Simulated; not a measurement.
# LiBiCl2: from a guess to a relaxed structure

The task: take a trial cell of LiBiCl2 to zero force and stress.

Method: DFT PBE, scalar-relativistic, plane waves, PAW.

1 further run of the same task is left out (it didn't finish).

## Step 1: The structure to begin with

The structure is tetragonal, space group P4/mmm (No. 123). The conventional cell has a = 5.486 Å, b = 5.486 Å, c = 2.715 Å, α = 90.00°, β = 90.00°, γ = 90.00°. Around Li (site symmetry 4/mmm) lie 2 Li at 2.71 Å and 4 Cl at 2.74 Å. Bi (site symmetry 4/mmm) has 2 Bi at 2.71 Å and 8 Cl at 3.06 Å as nearest neighbours. Cl (site symmetry mmm) has 2 Cl at 2.71 Å and 2 Li at 2.74 Å and 4 Bi at 3.06 Å as nearest neighbours.

Coordinates:

```
Li Bi Cl
1.0
     5.48610    0.00000    0.00000
     0.00000    5.48610    0.00000
     0.00000    0.00000    2.71478
Li Bi Cl
1 1 2
Direct
  0.00000 0.00000 0.00000
  0.50000 0.50000 0.50000
  0.50000 0.00000 0.00000
  0.00000 0.50000 0.00000
```

Recipe of the guess: perovskite family, infinite layers (P4/mmm, No. 123). The dimensions are guesses.

## Step 2: The guess as it stands, on a coarse mesh

File input.yaml:

```yaml
crystal:
  lattice:
    - [5.4860988, 0.0, 0.0]
    - [0.0, 5.4860988, 0.0]
    - [0.0, 0.0, 2.71477631]
  atoms:
    - { symbol: Li, position: [0.0, 0.0, 0.0] }
    - { symbol: Bi, position: [0.5, 0.5, 0.5] }
    - { symbol: Cl, position: [0.5, 0.0, 0.0] }
    - { symbol: Cl, position: [0.0, 0.5, 0.0] }
basis:
  ecutwfc: 420
kpoints:
  mp_grid: { grid: [4, 4, 6] }
hamiltonian:
  xc: pbe
scf:
  occupations: { method: gaussian, width: 0.1 }
  lower_state_search: "off"
output:
  forces: true
  stress: true
  eigenvalues: true
```

On the command line:

```sh
> dft run input.yaml --threads 1 --pin off --max-ram 2048MiB --backend cpu --events-out ev --progress --plain --runs-dir out
```

The log of the run, cut to the lines that bear on the results:

```text
Warning: RAYON_NUM_THREADS=1 ignored (pool sized by the plan → 1); use --threads N
[...]
Pseudopotentials: kind: paw
Pseudopotential: Li, paw, valence charge 3, recommended cutoff 420 eV (normal), Li.paw
Pseudopotential: Bi, paw, valence charge 15, recommended cutoff 420 eV (normal), Bi.paw
Pseudopotential: Cl, paw, valence charge 7, recommended cutoff 420 eV (normal), Cl.paw
Functional definition: PBE
[...]
Crystal: 4 atoms, lattice volume = 81.707 Å³
Basis set: ecut = 420 eV, 1581 PW (Γ), exchange–correlation on 80×80×40 points (8 copies of the dense FFT grid, shifted against one another)
Bands: 20, of which v1, the nominal top of the filled ones, is band 16 counted from 1 (15 counted from 0)
Symmetry: 16 space group operations
Space group: P4/mmm (ITA 123), of the structure as read, at distance tolerance 4.3e-5 Å
k-points: 24 of 96
[...]
SCF iter   1: F=—  HF=-14760.671726 eV  |F-HF|=—  |Δ(HF+E_count)|=         —  Δρ=3.65e-3  dr2=2.42e-2  ethr=1.77e-3  ⟨swp⟩=6.5  Hψ=2543  notcnv=0
[...]
SCF iter   6: F=-14760.662629 eV  HF=-14760.662629 eV  |F-HF|=1.23e-8  |Δ(HF+E_count)|=   8.89e-7  Δρ=6.74e-6  dr2=3.94e-8  ethr=3.13e-10  ⟨swp⟩=5.7  Hψ=2775  notcnv=0
[...]
SCF converged after 6 iterations
Free energy (F): -14760.662629 eV
[...]
E sigma→0 (E₀):  -14760.659469 eV
Entropy (-TS):   -0.006319 eV (-1.580 meV/atom)
Fermi energy:    9.233185 eV
[...]
--- Forces (eV/Å), atoms counted from 1 ---
  atom   1  Li    -0.00000000     0.00000000     0.00000000
  atom   2  Bi     0.00000000    -0.00000000    -0.00000000
  atom   3  Cl     0.00000000    -0.00000000    -0.00000000
  atom   4  Cl     0.00000000     0.00000000     0.00000000
[...]
--- Stress (GPa, compression-positive) ---
        1.445097       0.000000      -0.000000
        0.000000       1.445097      -0.000000
       -0.000000      -0.000000      50.584864
  P = ⅓ Tr σ = 17.8250 GPa (178.250 kbar)
--- Band table (eV; the first three rows and the last of 24) ---
  k-point 0: bands = ["-40.1241", "-15.1058", "-14.4767", "-14.4616", "-14.1028", "-14.1028", "-8.5979", "-7.8446", "-3.3620", "1.6122", "1.6122", "3.6813", "3.6813", "8.1080", "8.3004", "8.9643", "11.0285", "11.0285", "12.1489", "15.1486"]
[...]
```

It took 3.5 s on 1 thread of Arm Neoverse V1, shared host; peak memory 0.34 GiB.

Read-out: pressure 17.8 GPa, largest force 0.00 eV/Å, gap on this mesh none (metal). A guess like this is first relaxed loosely on the coarse mesh.

## Step 3: Coarse relaxation

Changes to input.yaml since step 2:

```diff
@@ -23 +23,6 @@
   eigenvalues: true
+relax:
+  adjacent_minimum: "off"
+  f_tol: 0.04
+  max_steps: 70
+  cell: { stress_tol: 0.4 }
```

On the command line:

```sh
> dft run input.yaml --threads 1 --pin off --max-ram 2048MiB --backend cpu --events-out ev --progress --plain --runs-dir out
```

The log of the run:

```text
Warning: RAYON_NUM_THREADS=1 ignored (pool sized by the plan → 1); use --threads N
Engine: dft, aarch64-unknown-linux-gnu
[... 5 set-up lines as earlier in the session ...]
  parameter kappa = 0.804
  parameter beta = 0.06672455060314922
  exchange = pbe_x(kappa = kappa, mu = beta*pi^2/3)
  correlation = pbe_c(beta = beta)
Crystal: 4 atoms, lattice volume = 81.707 Å³
Basis set: ecut = 420 eV, 1581 PW (Γ), exchange–correlation on 80×80×40 points (8 copies of the dense FFT grid, shifted against one another)
Bands: 20, of which v1, the nominal top of the filled ones, is band 16 counted from 1 (15 counted from 0)
[... 2 set-up lines as earlier in the session ...]
k-points: 24 of 96
Non-local potential: Li, projectors of the file, l = 0: 3, l = 1: 2, l = 2: 1
Non-local potential: Bi, projectors of the file, l = 0: 2, l = 1: 2, l = 2: 2, l = 3: 2
Non-local potential: Cl, projectors of the file, l = 0: 2, l = 1: 2, l = 2: 2
PAW form: soft (Blöchl's): semilocal exchange-correlation on the pseudo side does not see the compensation charge
PAW one-centre angular grid: Li, 110 points (default); XC on 64 Gauss nodes
PAW one-centre angular grid: Bi, 590 points (default); XC on 64 Gauss nodes
PAW one-centre angular grid: Cl, 110 points (default); XC on 64 Gauss nodes
Initial density: superposition of atomic densities (neutral atoms: chi_scale 0, normalization atom), corrected by the library's trained network
Initial wavefunctions: pseudopotential atomic-orbital guess
Functional: x = pbe(κ = 0.804, μ = 0.2195149727645171), c = pbe(β = 0.06672455060314922)
SCF iter   1: F=—  HF=-14760.671725 eV  |F-HF|=—  |Δ(HF+E_count)|=         —  Δρ=3.65e-3  dr2=2.42e-2  ethr=1.77e-3  ⟨swp⟩=6.5  Hψ=2543  notcnv=0
preconditioner: auto → LDOS  [metal: Δε(μ)=0.088 eV  Ē_g=9.845 eV  σ=0.100 eV  W_gap=0.41  n_scr=14 (ndim 8)  ℏωp=18.4 eV  f_vac=0.017  D(μ)=1.30/eV (n_scr^D=8)  β→1.0]
SCF iter   2: F=—  HF=-14760.662709 eV  |F-HF|=—  |Δ(HF+E_count)|=   9.02e-3  Δρ=1.46e-3  dr2=1.43e-3  ethr=7.57e-5  ⟨swp⟩=2.3  Hψ=935  notcnv=0
SCF iter   3: F=—  HF=-14760.662757 eV  |F-HF|=—  |Δ(HF+E_count)|=   4.75e-5  Δρ=4.53e-4  dr2=4.21e-4  ethr=4.48e-6  ⟨swp⟩=2.0  Hψ=843  notcnv=0
SCF iter   4: F=—  HF=-14760.662658 eV  |F-HF|=—  |Δ(HF+E_count)|=   9.87e-5  Δρ=2.25e-4  dr2=7.99e-5  ethr=1.31e-6  ⟨swp⟩=2.0  Hψ=809  notcnv=0
SCF iter   5: F=—  HF=-14760.662630 eV  |F-HF|=—  |Δ(HF+E_count)|=   2.81e-5  Δρ=4.20e-5  dr2=3.50e-6  ethr=2.50e-7  ⟨swp⟩=2.3  Hψ=743  notcnv=0
SCF iter   6: F=-14760.662629 eV  HF=-14760.662629 eV  |F-HF|=1.23e-8  |Δ(HF+E_count)|=   8.87e-7  Δρ=6.71e-6  dr2=3.94e-8  ethr=3.13e-10  ⟨swp⟩=5.7  Hψ=2780  notcnv=0
SCF 1 converged in 6 iterations: F = -14760.662629 eV  dr2 = 3.94e-8
relax step   1: F+E_penalty+E_count = -14760.66262890 eV  Δ(F+E_penalty+E_count) = +0.000e0 eV  max|allowed force component| = 3.744e-28 eV/Å  Δτ_max = 0.0000 Å  P = +17.825 GPa  Ω = 81.707 Å³  (6 SCF iters, dr2 threshold 1.00e-7 eV, accepted)
Crystal: 4 atoms, lattice volume = 85.914 Å³
Basis set: ecut = 420 eV, 1661 PW (Γ), exchange–correlation on 80×80×40 points (8 copies of the dense FFT grid, shifted against one another)
Initial density: handed on by an earlier stage of this run
Initial wavefunctions: those handed on with the density
iter 1 solved again at ethr=4.49e-5 eV; its pass at ethr=3.10e-3 eV (dr2=1.44e-2 eV) is discarded
SCF iter   1: F=—  HF=-14761.669263 eV  |F-HF|=—  |Δ(HF+E_count)|=         —  Δρ=3.04e-3  dr2=1.40e-2  ethr=4.49e-5  ⟨swp⟩=1.8  Hψ=3158  notcnv=0
preconditioner: auto → LDOS  [metal: Δε(μ)=0.025 eV  Ē_g=9.765 eV  σ=0.100 eV  W_gap=0.14  n_scr=14 (ndim 8)  ℏωp=17.9 eV  f_vac=0.038  D(μ)=2.20/eV (n_scr^D=8)  β→1.0]
SCF iter   2: F=—  HF=-14761.664291 eV  |F-HF|=—  |Δ(HF+E_count)|=   4.97e-3  Δρ=1.16e-3  dr2=1.36e-3  ethr=4.36e-5  ⟨swp⟩=2.1  Hψ=704  notcnv=0
SCF iter   3: F=—  HF=-14761.664312 eV  |F-HF|=—  |Δ(HF+E_count)|=   2.09e-5  Δρ=4.27e-4  dr2=4.62e-4  ethr=4.24e-6  ⟨swp⟩=2.1  Hψ=792  notcnv=0
SCF iter   4: F=—  HF=-14761.664179 eV  |F-HF|=—  |Δ(HF+E_count)|=   1.34e-4  Δρ=2.65e-4  dr2=4.98e-5  ethr=1.44e-6  ⟨swp⟩=2.0  Hψ=827  notcnv=0
SCF iter   5: F=—  HF=-14761.664141 eV  |F-HF|=—  |Δ(HF+E_count)|=   3.76e-5  Δρ=4.39e-5  dr2=1.96e-6  ethr=1.56e-7  ⟨swp⟩=2.0  Hψ=837  notcnv=0
SCF iter   6: F=-14761.664141 eV  HF=-14761.664141 eV  |F-HF|=3.52e-8  |Δ(HF+E_count)|=   4.51e-7  Δρ=8.09e-6  dr2=5.38e-8  ethr=1.25e-9  ⟨swp⟩=7.1  Hψ=2497  notcnv=0
SCF 2 converged in 6 iterations: F = -14761.664141 eV  dr2 = 5.38e-8
relax step   2: F+E_penalty+E_count = -14761.66414145 eV  Δ(F+E_penalty+E_count) = -1.002e0 eV  max|allowed force component| = 3.772e-29 eV/Å  Δτ_max = 0.0000 Å  P = +11.152 GPa  Ω = 85.914 Å³  energy of the carried Pulay correction = -5.656e-4 eV  (6 SCF iters, dr2 threshold 4.00e-7 eV, accepted)
Crystal: 4 atoms, lattice volume = 90.500 Å³
Basis set: ecut = 420 eV, 1757 PW (Γ), exchange–correlation on 80×80×40 points (8 copies of the dense FFT grid, shifted against one another)
iter 1 solved again at ethr=4.14e-5 eV; its pass at ethr=3.10e-3 eV (dr2=1.32e-2 eV) is discarded
SCF iter   1: F=—  HF=-14762.278524 eV  |F-HF|=—  |Δ(HF+E_count)|=         —  Δρ=2.71e-3  dr2=1.30e-2  ethr=4.14e-5  ⟨swp⟩=1.9  Hψ=3207  notcnv=0
preconditioner: auto → LDOS  [metal: Δε(μ)=0.059 eV  Ē_g=9.663 eV  σ=0.100 eV  W_gap=0.31  n_scr=14 (ndim 8)  ℏωp=17.5 eV  f_vac=0.050  D(μ)=2.56/eV (n_scr^D=10)  β→1.0]
SCF iter   2: F=—  HF=-14762.273821 eV  |F-HF|=—  |Δ(HF+E_count)|=   4.70e-3  Δρ=1.13e-3  dr2=1.33e-3  ethr=4.06e-5  ⟨swp⟩=2.1  Hψ=696  notcnv=0
SCF iter   3: F=—  HF=-14762.273881 eV  |F-HF|=—  |Δ(HF+E_count)|=   5.95e-5  Δρ=4.58e-4  dr2=5.02e-4  ethr=4.15e-6  ⟨swp⟩=2.1  Hψ=816  notcnv=0
SCF iter   4: F=—  HF=-14762.273741 eV  |F-HF|=—  |Δ(HF+E_count)|=   1.40e-4  Δρ=2.74e-4  dr2=5.74e-5  ethr=1.57e-6  ⟨swp⟩=2.0  Hψ=828  notcnv=0
SCF iter   5: F=—  HF=-14762.273764 eV  |F-HF|=—  |Δ(HF+E_count)|=   2.33e-5  Δρ=4.18e-5  dr2=1.70e-6  ethr=1.79e-7  ⟨swp⟩=2.0  Hψ=820  notcnv=0
SCF iter   6: F=-14762.273765 eV  HF=-14762.273765 eV  |F-HF|=4.10e-8  |Δ(HF+E_count)|=   9.38e-7  Δρ=8.16e-6  dr2=4.76e-8  ethr=1.25e-9  ⟨swp⟩=7.1  Hψ=2543  notcnv=0
SCF 3 converged in 6 iterations: F = -14762.273765 eV  dr2 = 4.76e-8
relax step   3: F+E_penalty+E_count = -14762.27376510 eV  Δ(F+E_penalty+E_count) = -6.096e-1 eV  max|allowed force component| = 2.063e-29 eV/Å  Δτ_max = 0.0000 Å  P = +6.401 GPa  Ω = 90.500 Å³  energy of the carried Pulay correction = -1.149e-3 eV  (6 SCF iters, dr2 threshold 4.00e-7 eV, accepted)
[... from here on, the SCF cycles and remarks between the steps are left out ...]
relax step   4: F+E_penalty+E_count = -14762.62660983 eV  Δ(F+E_penalty+E_count) = -3.528e-1 eV  max|allowed force component| = 2.825e-29 eV/Å  Δτ_max = 0.0000 Å  P = +3.290 GPa  Ω = 94.541 Å³  energy of the carried Pulay correction = -1.660e-3 eV  (6 SCF iters, dr2 threshold 4.00e-7 eV, accepted)
relax step   5: F+E_penalty+E_count = -14762.82372132 eV  Δ(F+E_penalty+E_count) = -1.971e-1 eV  max|allowed force component| = 3.668e-29 eV/Å  Δτ_max = 0.0000 Å  P = +1.469 GPa  Ω = 96.497 Å³  energy of the carried Pulay correction = -1.973e-3 eV  (6 SCF iters, dr2 threshold 4.00e-7 eV, accepted)
relax step   6: F+E_penalty+E_count = -14762.91357803 eV  Δ(F+E_penalty+E_count) = -8.986e-2 eV  max|allowed force component| = 4.785e-29 eV/Å  Δτ_max = 0.0000 Å  P = +0.564 GPa  Ω = 96.644 Å³  energy of the carried Pulay correction = -2.121e-3 eV  (6 SCF iters, dr2 threshold 4.00e-7 eV, accepted)
relax step   7: F+E_penalty+E_count = -14762.92058463 eV  Δ(F+E_penalty+E_count) = -7.007e-3 eV  max|allowed force component| = 3.701e-29 eV/Å  Δτ_max = 0.0000 Å  P = -0.351 GPa  Ω = 98.099 Å³  energy of the carried Pulay correction = -2.319e-3 eV  (5 SCF iters, dr2 threshold 4.00e-7 eV, accepted)
relax step   8: F+E_penalty+E_count = -14762.92156455 eV  Δ(F+E_penalty+E_count) = -9.799e-4 eV  max|allowed force component| = 1.430e-30 eV/Å  Δτ_max = 0.0000 Å  P = -0.029 GPa  Ω = 97.370 Å³  energy of the carried Pulay correction = -2.243e-3 eV  (4 SCF iters, dr2 threshold 4.00e-7 eV, accepted)
relax step   9: F+E_penalty+E_count = -14762.98608137 eV  Δ(F+E_penalty+E_count) = -6.452e-2 eV  max|allowed force component| = 3.353e-30 eV/Å  Δτ_max = 0.0000 Å  P = +0.885 GPa  Ω = 97.370 Å³  stress off target by 2.42e0 GPa  SCF on the basis re-selected at this cell (its energy is not comparable with the rows above)  (6 SCF iters)
relax step  10: F+E_penalty+E_count = -14763.01070017 eV  Δ(F+E_penalty+E_count) = -2.462e-2 eV  max|allowed force component| = 3.745e-29 eV/Å  Δτ_max = 0.0000 Å  P = +0.405 GPa  Ω = 98.647 Å³  energy of the carried Pulay correction = -9.442e-5 eV  (5 SCF iters, dr2 threshold 4.00e-7 eV, accepted)
relax step  11: F+E_penalty+E_count = -14763.01463645 eV  Δ(F+E_penalty+E_count) = -3.936e-3 eV  max|allowed force component| = 1.035e-29 eV/Å  Δτ_max = 0.0000 Å  P = +0.049 GPa  Ω = 99.762 Å³  energy of the carried Pulay correction = -1.858e-4 eV  (5 SCF iters, dr2 threshold 4.00e-7 eV, accepted)
iter 1 solved again at ethr=6.24e-7 eV; its pass at ethr=3.10e-3 eV (dr2=2.00e-4 eV) is discarded
SCF iter   1: F=—  HF=-14763.013980 eV  |F-HF|=—  |Δ(HF+E_count)|=         —  Δρ=1.77e-4  dr2=1.10e-6  ethr=6.24e-7  ⟨swp⟩=3.2  Hψ=3577  notcnv=0
preconditioner: auto → LDOS  [metal: Δε(μ)=0.006 eV  Ē_g=9.607 eV  σ=0.100 eV  W_gap=0.03  n_scr=18 (ndim 8)  ℏωp=16.6 eV  f_vac=0.073  D(μ)=2.18/eV (n_scr^D=10)  β→1.0]
SCF iter   2: F=—  HF=-14763.014798 eV  |F-HF|=—  |Δ(HF+E_count)|=   8.19e-4  Δρ=1.37e-5  dr2=3.15e-7  ethr=3.45e-9  ⟨swp⟩=2.1  Hψ=872  notcnv=0
SCF iter   3: F=—  HF=-14763.014798 eV  |F-HF|=—  |Δ(HF+E_count)|=   2.88e-7  Δρ=4.81e-6  dr2=2.55e-8  ethr=9.84e-10  ⟨swp⟩=2.0  Hψ=850  notcnv=0
SCF iter   4: F=—  HF=-14763.014798 eV  |F-HF|=—  |Δ(HF+E_count)|=   2.65e-7  Δρ=1.41e-6  dr2=3.53e-9  ethr=7.95e-11  ⟨swp⟩=2.1  Hψ=693  notcnv=0
SCF iter   5: F=-14763.014798 eV  HF=-14763.014798 eV  |F-HF|=1.78e-10  |Δ(HF+E_count)|=  4.44e-10  Δρ=4.61e-7  dr2=3.85e-10  ethr=8.00e-12  ⟨swp⟩=6.0  Hψ=2066  notcnv=0
SCF 12 converged in 5 iterations: F = -14763.014798 eV  dr2 = 3.85e-10
relax step  12: F+E_penalty+E_count = -14763.01479840 eV  Δ(F+E_penalty+E_count) = -1.620e-4 eV  max|allowed force component| = 4.824e-29 eV/Å  Δτ_max = 0.0000 Å  P = +0.047 GPa  Ω = 99.762 Å³  stress off target by 1.59e-1 GPa  SCF on the basis re-selected at this cell (its energy is not comparable with the rows above)  (5 SCF iters)
basis re-selected at this cell: Δ(F+E_penalty+E_count) = -1.620e-4 eV, ΔP = -0.003 GPa vs the last step (what re-selecting the basis moved, of the pressure what is left beyond the Pulay correction that the steps carried, after the strain that the cell walked since its last selection, with what the two solves' SCF thresholds leave and, on support functions, any second-order correction that the steps lacked; it is no measure of the basis error at this ecutwfc). This SCF's stress stands 1.59e-1 GPa from its target on what of the cell is left free (relax.cell.stress_tol is 4.00e-1 GPa) and its largest allowed force component is 4.82e-29 eV/Å (relax.f_tol is 4.00e-2 eV/Å): within both
SCF converged after 5 iterations
Free energy (F): -14763.014798 eV
Harris-Foulkes:  -14763.014798 eV  (|F-HF|=1.78e-10)
Internal energy: -14763.003913 eV  (E = F + TS)
E sigma→0 (E₀):  -14763.009356 eV
Entropy (-TS):   -0.010885 eV (-2.721 meV/atom)
Fermi energy:    6.718853 eV
--- Per-component energies (eV) ---
  E_band       = -262.678893
  E_kinetic    = 644.076099
  E_local      = -2372.165672  (includes V_loc(G=0)·N_el)
  E_nonlocal   = 584.137414
  E_hartree    = 787.259758
  E_xc         = -375.936510
  E_vxc        = -401.523205  (∫ρ·V_xc dr)
  E_paw        = -12001.878846  (= ΣΔE_a)
  E_vpaw       = -291.723133  (= ΣTr[D̂ρ^β])
  E_aug_tail   = -0.000236  (compensation charges beyond the density's cutoff)
  E_ewald      = -2028.495920
  E_smearing   = -0.010885  (= −TS)
  E_closure    = 0.000000  (closes the sum)
  Σ components = -14763.014798   (vs F -14763.014798, Δ=0.00e0)
--- Forces (eV/Å), atoms counted from 1 ---
  atom   1  Li    -0.00000000     0.00000000     0.00000000
  atom   2  Bi     0.00000000     0.00000000     0.00000000
  atom   3  Cl    -0.00000000    -0.00000000     0.00000000
  atom   4  Cl     0.00000000    -0.00000000     0.00000000
  max |Σ_I F_I| component: 5.95e-29 eV/Å
--- Stress (GPa, compression-positive) ---
       -0.009515       0.000000      -0.000000
        0.000000      -0.009515      -0.000000
       -0.000000      -0.000000       0.158605
  P = ⅓ Tr σ = 0.0465 GPa (0.465 kbar)
--- Band table (eV; the first three rows and the last of 24) ---
  k-point 0: bands = ["-41.6691", "-16.7917", "-16.7883", "-16.7246", "-16.6782", "-16.6782", "-10.1027", "-9.4991", "-4.1408", "0.4750", "0.4750", "2.2032", "2.2032", "2.7279", "3.2536", "7.7785", "8.4621", "8.4621", "10.1519", "11.2266"]
  k-point 1: bands = ["-41.6690", "-16.7908", "-16.7861", "-16.6969", "-16.6875", "-16.6875", "-10.0041", "-9.4517", "-4.0989", "0.6751", "0.6751", "2.2941", "2.2941", "2.3534", "2.7984", "7.8304", "7.8304", "7.9542", "8.1775", "11.4765"]
  k-point 2: bands = ["-41.6686", "-16.7891", "-16.7818", "-16.7060", "-16.7060", "-16.6413", "-9.7916", "-9.3537", "-4.0474", "1.1401", "1.1401", "1.9803", "2.0223", "2.5168", "2.5168", "5.3726", "6.5877", "6.5877", "9.0122", "11.9282"]
  k-point 23: bands = ["-41.6684", "-16.7888", "-16.7768", "-16.7195", "-16.7195", "-16.6125", "-9.4576", "-9.4576", "-3.6988", "0.1692", "0.8442", "0.8442", "1.2191", "2.8277", "2.9047", "7.2166", "7.6738", "8.3482", "8.3482", "11.2864"]
--- Relaxed structure (10 steps of the walk, 10 accepted, 2 SCFs on fresh bases) ---
  F+E_penalty+E_count = -14763.01479840 eV   max|allowed force component| = 4.824e-29 eV/Å   (the final SCF, on the basis selected at the relaxed cell)
  cell:  # Å, volume = 99.7617 Å³
    - [5.282482186261815, 1.0237102503846942e-32, -7.24388776747984e-33]
    - [1.0176229646813942e-32, 5.282482186261815, 8.598291055911584e-33]
    - [-3.885820604858253e-33, 4.254833482961272e-33, 3.5750973348746142]
  atoms:
    - { symbol: Li, position: [-1.4721805248772103e-35, -2.8802949758995594e-35, -2.4411378764198626e-35] }
    - { symbol: Bi, position: [0.5, 0.5, 0.49999999999999994] }
    - { symbol: Cl, position: [0.5, 2.883508992982581e-35, 2.3322387276602177e-35] }
    - { symbol: Cl, position: [4.172329843273459e-36, 0.5, -5.335733540269234e-35] }
```

Wall time 41 s (1 thread of Arm Neoverse V1, shared host); peak memory 0.37 GiB.

Relaxation path:

| step | E - E(step 1) (eV/cell) | largest force component (eV/Å) | pressure (GPa) | volume (Å³) |
| --- | --- | --- | --- | --- |
| 1 | 0.0000 | 0.0000 | 17.83 | 81.71 |
| 2 | -1.0015 | 0.0000 | 11.15 | 85.91 |
| 3 | -1.6111 | 0.0000 | 6.40 | 90.50 |
| 4 | -1.9640 | 0.0000 | 3.29 | 94.54 |
| 5 | -2.1611 | 0.0000 | 1.47 | 96.50 |
| 6 | -2.2509 | 0.0000 | 0.56 | 96.64 |
| 7 | -2.2580 | 0.0000 | -0.35 | 98.10 |
| 8 | -2.2589 | 0.0000 | -0.03 | 97.37 |
| 9 | -2.3235 | 0.0000 | 0.89 | 97.37 |
| 10 | -2.3481 | 0.0000 | 0.41 | 98.65 |
| 11 | -2.3520 | 0.0000 | 0.05 | 99.76 |
| 12 | -2.3522 | 0.0000 | 0.05 | 99.76 |

Step 1 is the start. Steps 9, 12 each repeat the geometry before them on a plane-wave basis chosen anew, so the energy can jump there without any move.

|  | before | after | change |
| --- | --- | --- | --- |
| a (Å) | 5.486 | 5.282 | -3.7 % |
| b (Å) | 5.486 | 5.282 | -3.7 % |
| c (Å) | 2.715 | 3.575 | +31.7 % |
| volume (Å³/atom) | 20.43 | 24.94 | +22.1 % |
| shortest distance (Å) | 2.715 | 2.641 | -2.7 % |
| space group (0.01 Å) | P4/mmm | P4/mmm | same |

The run keeps the 16 symmetry operations of the start, so it could not have lowered the symmetry.

(Part 1 of 2 ends here.)
